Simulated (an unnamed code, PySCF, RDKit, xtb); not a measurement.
# CH2F2Si2: from the formula to a structure, part 2 of 2

Only the formula CH2F2Si2 is given. Aim: find the structure of lowest free energy at 298.15 K, then its properties.

xtb, the unnamed code and PySCF; isolated molecules.

### 12 c901b at CCSD(T)/def2-SVP

The input, input.yaml:

```yaml
crystal:
  periodic: [false, false, false]
  atoms:
    - symbol: C
      position_ang: [-0.501259, -1.627807, -1.445312]
    - symbol: F
      position_ang: [-1.091810, -0.482458, 0.901024]
    - symbol: F
      position_ang: [-1.701873, -0.049424, -3.636775]
    - symbol: Si
      position_ang: [-0.245800, -1.817970, 0.374598]
    - symbol: Si
      position_ang: [-1.411774, -0.318964, -2.068491]
    - symbol: H
      position_ang: [-0.059879, -2.368103, -2.125833]
    - symbol: H
      position_ang: [-2.075683, 0.764270, -1.324188]
basis:
  gaussian:
    orbitals: def2-SVP
correlation:
  method: ccsd_t
  frozen_orbitals: {H: 0, C: 1, F: 1, Si: 5}
```

Command:

```
$ dft run input.yaml --threads 1 --pin off --max-ram 2610MiB --events-out events.jsonl --progress --plain --runs-dir runs
```

Standard output, shortened:

```text
Warning: RAYON_NUM_THREADS=1 ignored (pool sized by the plan → 1); use --threads N
Functional definition: HF
  name "HF"
[...]
840 factors; integrals over basis functions are off by at most 8.8e-4 eV
[...]
mean field -22189.02517611 eV, -815.4316349605 hartree, gradient 1.5e-6 eV, S^2 0.000000; 0 other end points of the search recorded, 0 dependent functions left out
13 core orbitals not correlated: weight in the atoms' cores, before any rotation towards them, 1.000 or more for the frozen orbitals, at most 0.000 for the correlated occupied ones
reference -22189.02517611 eV, -815.4316349605 hartree; 14, 14 occupied and 61, 61 virtual orbitals, 840 factors
second order -18.20312177 eV of doubles, -0.00000000 eV of singles
cycle   1  -18.44860523 eV  change   -2.5e-1 eV  update   1.2e-1
[...]
cycle  10  -19.08635325 eV  change   -3.0e-5 eV  update   2.8e-5
perturbative correction -0.51554860 eV, -0.0189460617 hartree
Total energy: -22208.62707797 eV, -816.1519915671 hartree
```

Run time: 3.3 s. Hardware: 1 thread of AMD EPYC 9R45 (Zen 5), shared host.

For c901b, c481 the log finds that unrestricted Hartree-Fock orbitals lie lower, a sign to watch the closed-shell reference there.

### 13 The ranking

Energies in kcal/mol from c289; G adds the thermal terms to the CCSD(T)/def2-SVP + MP2/def2-TZVPP - MP2/def2-SVP energy. The columns left of the relaxed level are at the tight-binding geometries.

| label | SMILES | spin | GFN2-xTB | HF/STO-3G | r2SCAN-D4/def2-SVP | r2SCAN-D4/def2-SVP, relaxed | HF/def2-SVP | MP2/def2-SVP | CCSD(T)/def2-SVP + MP2/def2-TZVPP - MP2/def2-SVP | G | share at equilibrium | T1 |
| --- | --- | --- | --- | --- | --- | --- | --- | --- | --- | --- | --- | --- |
| c289 | F[SiH](F)C=[Si] | singlet | 0.0 | 0.0 | 0.0 | 0.0 | 0.0 | 0.0 | 0.0 | 0.0 | 100.0 % | 0.015 |
| c901b | F[Si]/C=[SiH]/F | singlet | 13.8 | 19.0 | 15.8 | 16.6 | 19.9 | 19.8 | 18.6 | 18.4 | < 0.1 % | 0.016 |
| c481 | [F][Si][CH2][Si][F] ‡ | singlet | 14.0 | -19.5 | 16.4 | 18.4 | 18.0 | 20.5 | 19.4 | 19.3 | < 0.1 % | 0.016 |

‡ marks the bonded skeleton alone, with all bonds drawn single: no Lewis structure was assigned that passes a check against the bond lengths.

Lowest found: c289, `F[SiH](F)C=[Si]`, a singlet of point group C1. Bond lengths: C1–Si4 1.809 Å, F2–Si4 1.655 Å, F3–Si4 1.618 Å, C1–Si5 1.728 Å, Si4–H6 1.480 Å, C1–H7 1.097 Å. Angles: C1–Si4–F2 100.3°, C1–Si4–F3 115.9°, F2–Si4–F3 105.6°, Si4–C1–Si5 106.8°, C1–Si4–H6 120.1°, F2–Si4–H6 107.9°, F3–Si4–H6 105.9°, Si4–C1–H7 123.3°, Si5–C1–H7 129.9°.

```xyz
7

C    -0.7570    0.2881   -1.1168
F     1.1687    1.1551    0.5009
F     1.2200   -1.4263    0.1472
Si    0.2056   -0.1808    0.3417
Si   -0.2255    1.8655   -1.5793
H    -0.4720   -0.4097    1.6370
H    -1.5255   -0.3552   -1.5633
```

### 14 Density, orbitals and dipole (PBE0/def2-TZVPD)

The input, input.yaml:

```yaml
crystal:
  periodic: [false, false, false]
  atoms:
    - symbol: C
      position_ang: [-0.757020, 0.288121, -1.116757]
    - symbol: F
      position_ang: [1.168741, 1.155094, 0.500946]
    - symbol: F
      position_ang: [1.219982, -1.426330, 0.147244]
    - symbol: Si
      position_ang: [0.205558, -0.180810, 0.341682]
    - symbol: Si
      position_ang: [-0.225510, 1.865456, -1.579317]
    - symbol: H
      position_ang: [-0.471956, -0.409747, 1.636996]
    - symbol: H
      position_ang: [-1.525455, -0.355164, -1.563324]
basis:
  gaussian: {orbitals: def2-TZVPD}
output: {forces: true, orbitals: {seedname: orbitals}}
hamiltonian: {xc: {name: PBE0}}
```

Command:

```
$ dft run input.yaml --threads 1 --pin off --max-ram 2610MiB --events-out events.jsonl --progress --plain --runs-dir runs
```

Standard output, shortened:

```text
Warning: RAYON_NUM_THREADS=1 ignored (pool sized by the plan → 1); use --threads N
Functional definition: PBE0
  name "PBE0"
[...]
1262 factors; their error is unknown
[...]
mean field -22250.56513983 eV, -817.6931869138 hartree, gradient 1.5e-5 eV, S^2 0.000000; 0 other end points of the search recorded, 0 dependent functions left out
[...]
reference -22250.56518103 eV, -817.6931884282 hartree; 27, 27 occupied and 194, 194 virtual orbitals, 1262 factors
[...]
Atom 2 at     1.219982    -1.426330     0.147244 Å, force    -0.586796     0.697182     0.124238 eV/Å
Atom 3 at     0.205558    -0.180810     0.341682 Å, force     0.836718     0.073336    -0.240393 eV/Å
Atom 4 at    -0.225510     1.865456    -1.579317 Å, force    -0.143485    -0.441459     0.148036 eV/Å
Atom 5 at    -0.471956    -0.409747     1.636996 Å, force     0.069598     0.013580    -0.085352 eV/Å
Atom 6 at    -1.525455    -0.355164    -1.563324 Å, force     0.280028     0.234242     0.171125 eV/Å
Dipole moment:    -0.407347     0.183259    -0.208322 e Å
```

Run time: 6 s. Hardware: 1 thread of AMD EPYC 9R45 (Zen 5), shared host.

### 15 Frequencies after a tight-binding relaxation (GFN2-xTB)

The input, start.xyz:

```xyz
7
c289
C     -0.757020     0.288121    -1.116757
F      1.168741     1.155094     0.500946
F      1.219982    -1.426330     0.147244
Si     0.205558    -0.180810     0.341682
Si    -0.225510     1.865456    -1.579317
H     -0.471956    -0.409747     1.636996
H     -1.525455    -0.355164    -1.563324
```

Command:

```
$ xtb start.xyz --gfn 2 --ohess tight
```

Standard output, shortened:

```text
[...]
         ::                     SUMMARY                     ::
         :::::::::::::::::::::::::::::::::::::::::::::::::::::
         :: total energy             -16.123901069277 Eh    ::
         :: gradient norm              0.000146122822 Eh/a0 ::
         :: HOMO-LUMO gap              2.380405037941 eV    ::
         ::.................................................::
         :: SCC energy               -16.219941760915 Eh    ::
         :: -> isotropic ES            0.046985626483 Eh    ::
         :: -> anisotropic ES         -0.002575661107 Eh    ::
         :: -> anisotropic XC         -0.015168961997 Eh    ::
         :: -> dispersion             -0.004962147786 Eh    ::
         :: repulsion energy           0.096040691639 Eh    ::
         :: add. restraining           0.000000000000 Eh    ::
         :: total charge              -0.000000000000 e     ::
         :::::::::::::::::::::::::::::::::::::::::::::::::::::
[...]
          | TOTAL ENERGY              -16.123901069277 Eh   |
          | TOTAL ENTHALPY            -16.087660665332 Eh   |
          | TOTAL FREE ENERGY         -16.126748562088 Eh   |
          | GRADIENT NORM               0.000145977448 Eh/α |
[...]
```

### 16 Electronic excitations (TD-B3LYP/def2-SVPD)

An in-house driver calls PySCF's response routines at TD-B3LYP/def2-SVPD; it has no typed input.

Standard output:

```text
coarse grid: 7752 points
cycle   1  E = -817.4716472421  dE =  4.149e-01  |g| = 8.492e-01  |ddm| = 3.248e+00
cycle   2  E = -817.0553409356  dE =  4.163e-01  |g| = 1.503e+00  |ddm| = 2.157e+00
cycle   3  E = -817.6189616444  dE = -5.636e-01  |g| = 1.739e-01  |ddm| = 1.531e+00
cycle   4  E = -817.6272374641  dE = -8.276e-03  |g| = 1.053e-01  |ddm| = 3.179e-01
cycle   5  E = -817.6298545917  dE = -2.617e-03  |g| = 2.427e-02  |ddm| = 1.024e-01
cycle   6  E = -817.6299949830  dE = -1.404e-04  |g| = 4.942e-03  |ddm| = 3.579e-02
cycle   7  E = -817.6300034483  dE = -8.465e-06  |g| = 1.021e-03  |ddm| = 7.185e-03
final grid: 69016 points
cycle   8  E = -817.7309625959  dE = -8.312e-06  |g| = 2.658e-03  |ddm| = 2.268e-02
cycle   9  E = -817.7309606267  dE =  1.969e-06  |g| = 4.286e-03  |ddm| = 5.587e-03
cycle  10  E = -817.7309639227  dE = -3.296e-06  |g| = 3.659e-04  |ddm| = 3.381e-03
cycle  11  E = -817.7309639667  dE = -4.399e-08  |g| = 1.682e-04  |ddm| = 6.496e-04
cycle  12  E = -817.7309639743  dE = -7.606e-09  |g| = 4.840e-05  |ddm| = 1.932e-04
cycle  13  E = -817.7309639749  dE = -5.978e-10  |g| = 1.039e-05  |ddm| = 6.207e-05
converged SCF energy = -817.7309639749

Static polarisability (au): isotropic 65.871, principal 54.466 58.312 84.836

Singlet excitations
state   eV       nm        f      main configurations
  1   3.1004    399.9   0.00054   H->L 1.00
  2   3.9763    311.8   0.01778   H-1->L 0.96
  3   4.8330    256.5   0.03220   H-1->L+1 0.90
  4   5.0561    245.2   0.13893   H->L+1 0.81
  5   6.4079    193.5   0.06139   H-2->L 0.92
  6   6.4805    191.3   0.00673   H->L+2 0.97
  7   6.7112    184.7   0.08422   H->L+3 0.93
  8   7.0631    175.5   0.03558   H-2->L+1 0.88

Triplet excitations (Tamm-Dancoff, eV): 2.7698 2.8253 3.1161
```

The roots found:

| excited state | energy (eV) | strength |
| --- | --- | --- |
| 1 | 3.100 | 0.0005 |
| 2 | 3.976 | 0.0178 |
| 3 | 4.833 | 0.0322 |
| 4 | 5.056 | 0.1389 |
| 5 | 6.408 | 0.0614 |
| 6 | 6.481 | 0.0067 |
| 7 | 6.711 | 0.0842 |
| 8 | 7.063 | 0.0356 |

### 17 NMR shieldings (GIAO PBE0/pcSseg-1)

An in-house driver calls PySCF's response routines at GIAO PBE0/pcSseg-1; it has no typed input.

Standard output:

```text
coarse grid: 7752 points
cycle   1  E = -817.3393998423  dE =  4.187e-01  |g| = 8.351e-01  |ddm| = 2.596e+00
cycle   2  E = -817.0828182744  dE =  2.566e-01  |g| = 1.326e+00  |ddm| = 1.602e+00
cycle   3  E = -817.4724263312  dE = -3.896e-01  |g| = 1.513e-01  |ddm| = 1.162e+00
cycle   4  E = -817.4784957522  dE = -6.069e-03  |g| = 7.709e-02  |ddm| = 2.270e-01
cycle   5  E = -817.4798173706  dE = -1.322e-03  |g| = 1.584e-02  |ddm| = 5.561e-02
cycle   6  E = -817.4798727792  dE = -5.541e-05  |g| = 3.325e-03  |ddm| = 1.907e-02
cycle   7  E = -817.4798760833  dE = -3.304e-06  |g| = 7.307e-04  |ddm| = 4.145e-03
final grid: 69016 points
cycle   8  E = -817.5181670840  dE = -1.483e-05  |g| = 3.696e-03  |ddm| = 9.752e-03
cycle   9  E = -817.5181604927  dE =  6.591e-06  |g| = 5.953e-03  |ddm| = 7.240e-03
cycle  10  E = -817.5181702646  dE = -9.772e-06  |g| = 7.996e-04  |ddm| = 5.398e-03
cycle  11  E = -817.5181704350  dE = -1.704e-07  |g| = 2.615e-04  |ddm| = 1.046e-03
cycle  12  E = -817.5181704461  dE = -1.111e-08  |g| = 5.744e-05  |ddm| = 1.549e-04
cycle  13  E = -817.5181704468  dE = -6.571e-10  |g| = 1.648e-05  |ddm| = 6.817e-05
converged SCF energy = -817.5181704468

GIAO shielding tensors (ppm)
atom      isotropic    diamagn.    paramagn.     s11        s22        s33       span
  0 C       44.712     268.480    -223.768   -157.544     92.512    199.168    356.713
  1 F      338.311     472.638    -134.327    264.158    320.580    430.194    166.036
  2 F      288.207     469.918    -181.712    218.381    306.336    339.903    121.523
  3 Si     341.952     877.564    -535.612    297.759    315.943    412.154    114.394
  4 Si    -199.307     878.021   -1077.328   -706.758   -295.405    404.241   1110.999
  5 H       25.583      28.464      -2.882     22.226     23.472     31.050      8.824
  6 H       24.861      30.639      -5.778     17.667     26.792     30.123     12.456
```

Isotropic shieldings, averaged over atoms that the bond graph makes equivalent (absolute, not shifts):

| atoms | shielding (ppm) |
| --- | --- |
| C1 | 44.7 |
| F2, F3 | 313.3 |
| Si4 | 342.0 |
| Si5 | -199.3 |
| H6 | 25.58 |
| H7 | 24.86 |

### 18 The cation at the same geometry (PBE0/def2-TZVPD)

The input, input.yaml:

```yaml
crystal:
  periodic: [false, false, false]
  atoms:
    - {symbol: C, position_ang: [-0.757020, 0.288121, -1.116757]}
    - {symbol: F, position_ang: [1.168741, 1.155094, 0.500946]}
    - {symbol: F, position_ang: [1.219982, -1.426330, 0.147244]}
    - {symbol: Si, position_ang: [0.205558, -0.180810, 0.341682]}
    - {symbol: Si, position_ang: [-0.225510, 1.865456, -1.579317]}
    - {symbol: H, position_ang: [-0.471956, -0.409747, 1.636996]}
    - {symbol: H, position_ang: [-1.525455, -0.355164, -1.563324]}
basis:
  gaussian: {orbitals: def2-TZVPD}
total_charge: 1
magnetization: {spin_polarized: true, initial_magnetization: 1}
hamiltonian: {xc: {name: PBE0}}
```

Command:

```
$ dft run input.yaml --threads 1 --pin off --max-ram 2610MiB --events-out events.jsonl --progress --plain --runs-dir runs
```

Standard output, shortened:

```text
Warning: RAYON_NUM_THREADS=1 ignored (pool sized by the plan → 1); use --threads N
[... 2 set-up lines as earlier in the session ...]
[...]
1262 factors; their error is unknown
[...]
mean field -22241.20180725 eV, -817.3490907885 hartree, gradient 2.7e-5 eV, S^2 0.755227; 2 other end points of the search recorded, 0 dependent functions left out
reference -22241.20184754 eV, -817.3490922690 hartree; 27, 26 occupied and 194, 195 virtual orbitals, 1262 factors
Total energy: -22241.20184754 eV, -817.3490922690 hartree
```

Run time: 15 s. Hardware: 1 thread of AMD EPYC 9R45 (Zen 5), shared host; peak memory 0.7 GiB.

Difference from the parent: 9.36 eV.

### 19 The anion at the same geometry (PBE0/def2-TZVPD)

input.yaml, as its differences from that of step 18:

```diff
@@ -1 +1,3 @@
+basis:
+  gaussian: {orbitals: def2-TZVPD}
 crystal:
@@ -10,6 +12,5 @@
     - {symbol: H, position_ang: [-1.525455, -0.355164, -1.563324]}
-basis:
-  gaussian: {orbitals: def2-TZVPD}
-total_charge: 1
+total_charge: -1
 magnetization: {spin_polarized: true, initial_magnetization: 1}
 hamiltonian: {xc: {name: PBE0}}
+scf: {lower_state_search: "off"}
```

Command:

```
$ dft run input.yaml --threads 1 --pin off --max-ram 2610MiB --events-out events.jsonl --progress --plain --runs-dir runs
```

Standard output, shortened:

```text
Warning: RAYON_NUM_THREADS=1 ignored (pool sized by the plan → 1); use --threads N
[... 2 set-up lines as earlier in the session ...]
[...]
1262 factors; their error is unknown
[...]
mean field -22251.40042541 eV, -817.7238830928 hartree, gradient 7.3e-6 eV, S^2 0.759142; 0 other end points of the search recorded, 0 dependent functions left out
reference -22251.40047043 eV, -817.7238847472 hartree; 28, 27 occupied and 193, 194 virtual orbitals, 1262 factors
Total energy: -22251.40047043 eV, -817.7238847472 hartree
Checks for a lower state left out: stability, starts, cluster_reference, orbital_swaps, neighbouring_geometries, increment
```

It took 5.7 s on 1 thread of AMD EPYC 9R45 (Zen 5), shared host; peak memory 0.61 GiB.

Parent less the species with the added electron: 0.84 eV.

### 20 The triplet at the same geometry (PBE0/def2-TZVPD)

input.yaml, as its differences from that of step 19:

```diff
@@ -1,3 +1 @@
-basis:
-  gaussian: {orbitals: def2-TZVPD}
 crystal:
@@ -12,5 +10,5 @@
     - {symbol: H, position_ang: [-1.525455, -0.355164, -1.563324]}
-total_charge: -1
-magnetization: {spin_polarized: true, initial_magnetization: 1}
+basis:
+  gaussian: {orbitals: def2-TZVPD}
+magnetization: {spin_polarized: true, initial_magnetization: 2}
 hamiltonian: {xc: {name: PBE0}}
-scf: {lower_state_search: "off"}
```

Command:

```
$ dft run input.yaml --threads 1 --pin off --max-ram 2610MiB --events-out events.jsonl --progress --plain --runs-dir runs
```

Standard output, shortened:

```text
Warning: RAYON_NUM_THREADS=1 ignored (pool sized by the plan → 1); use --threads N
[... 2 set-up lines as earlier in the session ...]
[...]
1262 factors; their error is unknown
[...]
mean field -22247.88905945 eV, -817.5948427739 hartree, gradient 3.0e-6 eV, S^2 2.038024; 8 other end points of the search recorded, 0 dependent functions left out
reference -22247.88910251 eV, -817.5948443562 hartree; 28, 26 occupied and 193, 195 virtual orbitals, 1262 factors
Total energy: -22247.88910251 eV, -817.5948443562 hartree
```

It took 41 s on 1 thread of AMD EPYC 9R45 (Zen 5), shared host; peak memory 0.98 GiB.

It lies 2.68 eV above the singlet.

### 21 Stability of the closed-shell solution (PBE0/def2-SVP)

start.xyz, as its differences from that of step 15:

```diff
@@ -1,3 +1,3 @@
 7
-c289
+CH2F2Si2
 C     -0.757020     0.288121    -1.116757
```

The input, calc.py:

```python
from pyscf import gto, dft

mol = gto.Mole()
mol.atom = 'start.xyz'
mol.spin = 0
mol.basis = 'def2-svp'
mol.max_memory = 1860
mol.verbose = 3
mol.build()

ks = dft.RKS(mol)
ks.xc = 'pbe0'
ks = ks.density_fit(auxbasis='def2-universal-jkfit')
ks.grids.level = 3
ks.max_cycle = 100
ks.kernel()
if not ks.converged:
    ks = ks.newton().run(ks.mo_coeff, ks.mo_occ)

e_final = ks.e_tot
print('E = %.10f Eh' % e_final)
mo_i, mo_e, stable_i, stable_e = ks.stability(internal=True, external=True, return_status=True)
print('stable: internal', stable_i, 'external', stable_e)
```

Command:

```
$ OMP_NUM_THREADS=1 python calc.py
```

Standard output:

```text
converged SCF energy = -817.186361599843
E = -817.1863615998 Eh
<class 'pyscf.df.df_jk.DFRKS'> wavefunction is stable in the internal stability analysis
<class 'pyscf.df.df_jk.DFRKS'> wavefunction is stable in the real -> complex stability analysis
<class 'pyscf.df.df_jk.DFRKS'> wavefunction is stable in the RHF/RKS -> UHF/UKS stability analysis
stable: internal True external True
```

### 22 Outcome

The summary covers parts 1 to 2.

| quantity | value |
| --- | --- |
| lowest structure found | F[SiH](F)C=[Si], singlet, C1 |
| next finalist | F[Si]/C=[SiH]/F, singlet, 18.4 kcal/mol higher in G |
| share at equilibrium, among the finalists | 100.0 % |
| funnel | 116 starts, 74 minima at GFN2-xTB, 19 screening runs, 2 rescued, 6 relaxed, 3 ranked |
| harmonic wavenumbers, lowest and highest (r2SCAN-D4/def2-SVP) | 62 and 3191 cm⁻¹ |
| rotational constants, same geometry | 0.2175, 0.07378, 0.06245 cm⁻¹ |
| dipole moment (PBE0/def2-TZVPD) | 2.37 D |
| HOMO energy (PBE0/def2-TZVPD) | -7.38 eV |
| LUMO energy (PBE0/def2-TZVPD) | -2.60 eV |
| HOMO–LUMO gap (PBE0/def2-TZVPD) | 4.79 eV |
| lowest excitation (TD-B3LYP/def2-SVPD) | 3.10 eV (f = 0.001) |
| strongest of the states computed, same level | 5.06 eV (f = 0.139) |
| lowest triplet excitation, same level, Tamm-Dancoff | 2.77 eV |
| vertical ionisation energy | 9.36 eV |
| vertical electron affinity | 0.84 eV |
| vertical triplet less singlet | +2.68 eV |

**Reading.** The search ends on `F[SiH](F)C=[Si]`. Among the finalists first place is clear (18.4 kcal/mol); structures outside the list aren't covered. GFN2-xTB, r2SCAN-D4/def2-SVP, r2SCAN-D4/def2-SVP, relaxed, HF/def2-SVP and MP2/def2-SVP already put its bonding pattern lowest among the structures in one piece; HF/STO-3G favours the singlet [F][Si][CH2][Si][F] ‡. The search is not exhaustive (a finite list of starts, one conformer a finalist), so a lower isomer can't be ruled out. Patterns outside the rules of the enumeration were met only by chance. The lowest isomer need not be the one that is made and kept in a bottle, which depends on barriers.

‡ marks the bonded skeleton alone, with all bonds drawn single: no Lewis structure was assigned that passes a check against the bond lengths.
